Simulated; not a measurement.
F₂H₂OSn, SMILES [OH][SnH]([F])[F], a polarisability from point charges

Run with an electronic-structure code through its Python package.

`run_field.py`:
```python
"""Dipole of F2H2OSn in the field of point charges."""

import warnings

import dft
import numpy as np

warnings.simplefilter("ignore", dft.DeckWarning)

geometry_ang = [
    ("O", [0.1036, 0.7802, -1.3562]),
    ("Sn", [0.1478, -0.2529, 0.2922]),
    ("F", [1.7796, -1.2564, 0.3028]),
    ("F", [-1.2786, -1.4672, 0.3538]),
    ("H", [-0.8049, 1.3006, -1.3183]),
    ("H", [0.0946, 0.8316, 1.6795]),
]
system = dft.Crystal.molecule()
for symbol, xyz in geometry_ang:
    system = system.atom(symbol, xyz)

calculation = (
    system.calculation()
    .basis(gaussian="def2-SVPD")
    .correlation("mp2")  # correlation on top of the mean field
    .forces()  # eV per angstrom
)
# charges +q and -q at -R and +R make a nearly even field 2 k q / R^2 at the centre
centre = np.mean([site.position_ang for site in system.cartesian_sites], axis=0)
field = 2 * 14.399645 * 2.0 / 25.0 ** 2


def dipole(axis, sign):
    arm = 25.0 * np.eye(3)[axis]
    pair = [{"charge": sign * 2.0, "position_ang": (centre - arm).tolist()}, {"charge": -sign * 2.0, "position_ang": (centre + arm).tolist()}]
    deck = calculation.input().set(dft.key.basis.gaussian.point_charges, pair)
    return np.array(dft.Session.from_dict(deck).plan().execute().report["charge_distribution"]["dipole_moment_e_ang"])


print(f"field {field:.4f} V/A")
alpha = np.array([(dipole(axis, 1) - dipole(axis, -1)) / (2 * field) * 14.399645 for axis in range(3)])
print("polarisability tensor (A^3)")
print(np.array2string(alpha, precision=3, suppress_small=True))
print(f"mean {np.trace(alpha) / 3:.3f} A^3 = {np.trace(alpha) / 3 / 0.14818471:.2f} bohr^3")
```

`python run_field.py` gives:
```text
field 0.0922 V/A
polarisability tensor (A^3)
[[ 5.742 -0.147  0.058]
 [-0.141  5.963 -0.134]
 [ 0.057 -0.128  6.232]]
mean 5.979 A^3 = 40.35 bohr^3
```

What to keep in mind:
- The geometry is a force-field or estimated start, not a minimum of this method, and the basis set is short of its limit. The field of two point charges is only nearly even.
- def2 sets replace the cores of elements past krypton by effective core potentials.
- Finished in 54 s on 1 thread of Arm Neoverse V1, with other jobs on the host, peak memory 0.39 GiB.

(Lines on the test bed's own set-up are left out of the output.)
